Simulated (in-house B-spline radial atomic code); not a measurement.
# C⁵⁺: excited configurations

How much energy does it take to promote electrons of C⁵⁺ to other shells? Each configuration is solved by itself and compared with the reference.

The numbers are computed with in-house B-spline radial atomic code version 1 (Dirac-Hartree-Fock, average of configuration, Fermi nucleus, basis-set limit), except any that are marked as measured or tabulated.

## (1) The atom as given

- element: carbon (Z = 6)
- charge: +5
- electrons: 1
- configuration: 1s1
- Hamiltonian: Dirac-Coulomb
- nucleus: Fermi, rms radius 2.470 fm

The run's settings:

```ini
Z = 6
electrons = 1.0
configuration = 1s1
hamiltonian = dirac
method = hf
spin_polarised = False
nucleus = fermi
rms_radius = 2.4702
mass_number = 12
atomic_mass = 12.0
speed_of_light = 137.035999084
```

From the earlier run of the reference: total energy -18.008633 hartree. Levels, eight at most:

```csv
orbital,occupation,energy (eV),<r> (bohr)
1s1/2,1,-490.04,0.2498
```

## (2) Configuration 5g1

Changes to the settings of step 1:

```diff
@@ -2,3 +2,3 @@
 electrons = 1.0
-configuration = 1s1
+configuration = 5g1
 hamiltonian = dirac
```

Main fields of the result record, rounded:

```text
{
  "status": "converged",
  "iterations": 2,
  "energy [hartree]": {"total": -0.720019938166, "kinetic": 0.72005981603, "nuclear": -1.4400797542, "coulomb": 1.38777878078e-17},
  "qed [hartree]": {"self_energy": 4.595871e-11, "uehling": -3.280807e-21, "wichmann_kroll": 1.18484e-18},
  "recoil [hartree]": 3.291571e-05,
  "total_with_corrections [hartree]": -0.719987022414,
  "orbitals [hartree, bohr; first row names the columns]": [
    ["name", "occ", "eps", "<r>"],
    ["5g7/2", 0.44444, -0.72002761, 4.583],
    ["5g9/2", 0.55556, -0.7200138, 4.5832]
  ],
  "sum_r [bohr^k]": {"-1": 0.2400133, "1": 4.583108, "2": 22.91452},
  "energy_minus_base [hartree]": 17.2886131,
  "energy_minus_base_with_corrections [hartree]": 17.286931
}
```

Wall time 0.14 s (1 thread, shared host).

energy_minus_base is the energy less that of the reference run.

## (3) Configuration 5d1

Changes to the settings of step 2:

```diff
@@ -2,3 +2,3 @@
 electrons = 1.0
-configuration = 5g1
+configuration = 5d1
 hamiltonian = dirac
```

Result record:

```text
{
  "status": "converged",
  "iterations": 2,
  "energy [hartree]": {"total": -0.720069017782, "kinetic": 0.720207122656, "nuclear": -1.44027614044, "coulomb": -1.38777878078e-17, "exact_exchange": 1.73472347598e-18},
  "qed [hartree]": {"self_energy": 1.981409e-08, "uehling": -3.754983e-15, "wichmann_kroll": 1.937732e-16},
  "recoil [hartree]": 3.291795e-05,
  "total_with_corrections [hartree]": -0.720036080018,
  "orbitals [hartree, bohr; first row names the columns]": [
    ["name", "occ", "eps", "<r>"],
    ["5d3/2", 0.4, -0.72009663, 5.7491],
    ["5d5/2", 0.6, -0.72005061, 5.7495]
  ],
  "sum_r [bohr^k]": {"-1": 0.240046, "1": 5.749304, "2": 37.49147},
  "energy_minus_base [hartree]": 17.2885641,
  "energy_minus_base_with_corrections [hartree]": 17.286882
}
```

Run time: 0.14 s. Hardware: 1 thread, shared host.

## (4) Configuration 4d1

Changes to the settings of step 3:

```diff
@@ -2,3 +2,3 @@
 electrons = 1.0
-configuration = 5d1
+configuration = 4d1
 hamiltonian = dirac
```

Result record:

```text
{
  "status": "converged",
  "iterations": 2,
  "energy [hartree]": {"total": -1.12511459472, "kinetic": 1.1253438272, "nuclear": -2.25045842192},
  "qed [hartree]": {"self_energy": 3.659166e-08, "uehling": -6.394477e-15, "wichmann_kroll": 3.448104e-16},
  "recoil [hartree]": 5.143461e-05,
  "total_with_corrections [hartree]": -1.12506312352,
  "orbitals [hartree, bohr; first row names the columns]": [
    ["name", "occ", "eps", "<r>"],
    ["4d3/2", 0.4, -1.1251685, 3.4993],
    ["4d5/2", 0.6, -1.1250786, 3.4996]
  ],
  "sum_r [bohr^k]": {"-1": 0.3750764, "1": 3.499508, "2": 13.99634},
  "energy_minus_base [hartree]": 16.8835185,
  "energy_minus_base_with_corrections [hartree]": 16.8818549
}
```

Run time: 0.14 s. Hardware: 1 thread, shared host.

## (5) 5s1

Changes to the settings of step 4:

```diff
@@ -2,3 +2,3 @@
 electrons = 1.0
-configuration = 4d1
+configuration = 5s1
 hamiltonian = dirac
```

Result record:

```text
{
  "status": "converged",
  "iterations": 2,
  "energy [hartree]": {"total": -0.720234781961, "kinetic": 0.720704833796, "nuclear": -1.44093961576, "coulomb": -2.77555756156e-17},
  "qed [hartree]": {"self_energy": 7.86461e-06, "uehling": -3.274963e-07, "wichmann_kroll": 1.129331e-10},
  "recoil [hartree]": 3.292553e-05,
  "total_with_corrections [hartree]": -0.720194319207,
  "orbitals [hartree, bohr; first row names the columns]": [
    ["name", "occ", "eps", "<r>"],
    ["5s1/2", 1.0, -0.72023478, 6.2478]
  ],
  "sum_r [bohr^k]": {"-1": 0.2401566, "1": 6.247847, "2": 43.72063},
  "energy_minus_base [hartree]": 17.2883983,
  "energy_minus_base_with_corrections [hartree]": 17.2867237
}
```

It took 0.1 s on 1 thread, shared host.

Radial density 4πr²n(r) and radial functions P(r) = rR(r):

```
r (bohr)      4πr²n    5s1/2
  0.0179   0.001791   0.0423
  0.0261   0.003433   0.0586
  0.0379   0.006217   0.0788
  0.0551    0.01045   0.1022
  0.0801    0.01557   0.1247
   0.116    0.01886   0.1373
   0.169    0.01543   0.1241
   0.246   0.004178   0.0645
   0.357   0.002430  -0.0492
   0.519    0.03139  -0.1772
   0.755    0.03774  -0.1943
    1.10  0.0004924   0.0220
    1.60    0.07383   0.2717
    2.32   0.001542   0.0392
    3.37     0.1255  -0.3542
    4.90    0.02203   0.1484
    7.12     0.2519   0.5019
    10.4    0.01595   0.1263
    15.0  2.002e-05   0.0045
    21.9  2.008e-10   0.0000
```

On the record's full grid the radial density has clear maxima near r = 0.12, 0.63, 1.6, 3.4, 7.1 bohr.

X-ray form factor of the spherical density:

| sinθ/λ (1/Å) | f (electrons) |
| --- | --- |
| 0 | 1.000 |
| 0.1 | -0.021 |
| 0.2 | 0.027 |
| 0.3 | 0.020 |
| 0.4 | 0.006 |
| 0.6 | 0.009 |
| 0.8 | 0.003 |
| 1 | -0.001 |
| 1.4 | 0.002 |
| 1.8 | 0.002 |
| 2.5 | 0.001 |
| 4 | 0.000 |
| 6 | 0.000 |

## (6) 4f1

Changes to the settings of step 5:

```diff
@@ -2,3 +2,3 @@
 electrons = 1.0
-configuration = 5s1
+configuration = 4f1
 hamiltonian = dirac
```

Result record:

```text
{
  "status": "converged",
  "iterations": 2,
  "energy [hartree]": {"total": -1.12505295897, "kinetic": 1.12515888704, "nuclear": -2.25021184601},
  "qed [hartree]": {"self_energy": 2.283141e-09, "uehling": -8.154617e-20, "wichmann_kroll": 1.627968e-17},
  "recoil [hartree]": 5.143179e-05,
  "total_with_corrections [hartree]": -1.1250015249,
  "orbitals [hartree, bohr; first row names the columns]": [
    ["name", "occ", "eps", "<r>"],
    ["4f5/2", 0.42857, -1.1250786, 2.9996],
    ["4f7/2", 0.57143, -1.1250337, 2.9998]
  ],
  "sum_r [bohr^k]": {"-1": 0.3750353, "1": 2.999757, "2": 9.998473},
  "energy_minus_base [hartree]": 16.8835801,
  "energy_minus_base_with_corrections [hartree]": 16.8819165
}
```

It took 0.15 s on 1 thread, shared host.

## (7) Run with 5f1

Changes to the settings of step 6:

```diff
@@ -2,3 +2,3 @@
 electrons = 1.0
-configuration = 4f1
+configuration = 5f1
 hamiltonian = dirac
```

Result record:

```text
{
  "status": "converged",
  "iterations": 2,
  "energy [hartree]": {"total": -0.720037466153, "kinetic": 0.720112412995, "nuclear": -1.44014987915, "coulomb": -2.77555756156e-17},
  "qed [hartree]": {"self_energy": 1.723551e-09, "uehling": -7.128134e-20, "wichmann_kroll": 1.067109e-17},
  "recoil [hartree]": 3.291651e-05,
  "total_with_corrections [hartree]": -0.720004547922,
  "orbitals [hartree, bohr; first row names the columns]": [
    ["name", "occ", "eps", "<r>"],
    ["5f5/2", 0.42857, -0.72005061, 5.2495],
    ["5f7/2", 0.57143, -0.72002761, 5.2497]
  ],
  "sum_r [bohr^k]": {"-1": 0.240025, "1": 5.249597, "2": 31.24554},
  "energy_minus_base [hartree]": 17.2885956,
  "energy_minus_base_with_corrections [hartree]": 17.2869135
}
```

It took 0.15 s on 1 thread, shared host.

## (8) 4s1

Changes to the settings of step 7:

```diff
@@ -2,3 +2,3 @@
 electrons = 1.0
-configuration = 5f1
+configuration = 4s1
 hamiltonian = dirac
```

Result record:

```text
{
  "status": "converged",
  "iterations": 2,
  "energy [hartree]": {"total": -1.12543840657, "kinetic": 1.12631593655, "nuclear": -2.25175434312, "coulomb": -4.16333634234e-17},
  "qed [hartree]": {"self_energy": 1.536281e-05, "uehling": -6.396792e-07, "wichmann_kroll": 2.205878e-10},
  "recoil [hartree]": 5.144941e-05,
  "total_with_corrections [hartree]": -1.12537223382,
  "orbitals [hartree, bohr; first row names the columns]": [
    ["name", "occ", "eps", "<r>"],
    ["4s1/2", 1.0, -1.1254384, 3.9983]
  ],
  "sum_r [bohr^k]": {"-1": 0.3752924, "1": 3.998327, "2": 17.98545},
  "energy_minus_base [hartree]": 16.8831947,
  "energy_minus_base_with_corrections [hartree]": 16.8815458
}
```

Run time: 0.1 s. Hardware: 1 thread, shared host.

## (9) The excitation energies

| net move | configuration | energy above the reference (eV) | with Breit, QED, recoil (eV) | largest <r> (bohr) |
| --- | --- | --- | --- | --- |
| 1s → 4s | 4s1 | 459.42 | 459.37 | 4.00 |
| 1s → 4d | 4d1 | 459.42 | 459.38 | 3.50 |
| 1s → 4f | 4f1 | 459.43 | 459.38 | 3.00 |
| 1s → 5s | 5s1 | 470.44 | 470.40 | 6.25 |
| 1s → 5d | 5d1 | 470.45 | 470.40 | 5.75 |
| 1s → 5f | 5f1 | 470.45 | 470.40 | 5.25 |
| 1s → 5g | 5g1 | 470.45 | 470.40 | 4.58 |

Quantum defects of the promoted electron, δ = n − ζ/√(−2ε) with ζ = 6 and ε its orbital energy in hartree:

| promotion | δ |
| --- | --- |
| 1s → 4s | 0.001 |
| 1s → 4d | 0.000 |
| 1s → 4f | 0.000 |
| 1s → 5s | 0.001 |
| 1s → 5d | 0.000 |
| 1s → 5f | 0.000 |
| 1s → 5g | 0.000 |

The lowest of them is 1s → 4s at 459.42 eV and the highest 1s → 5g at 470.45 eV. 
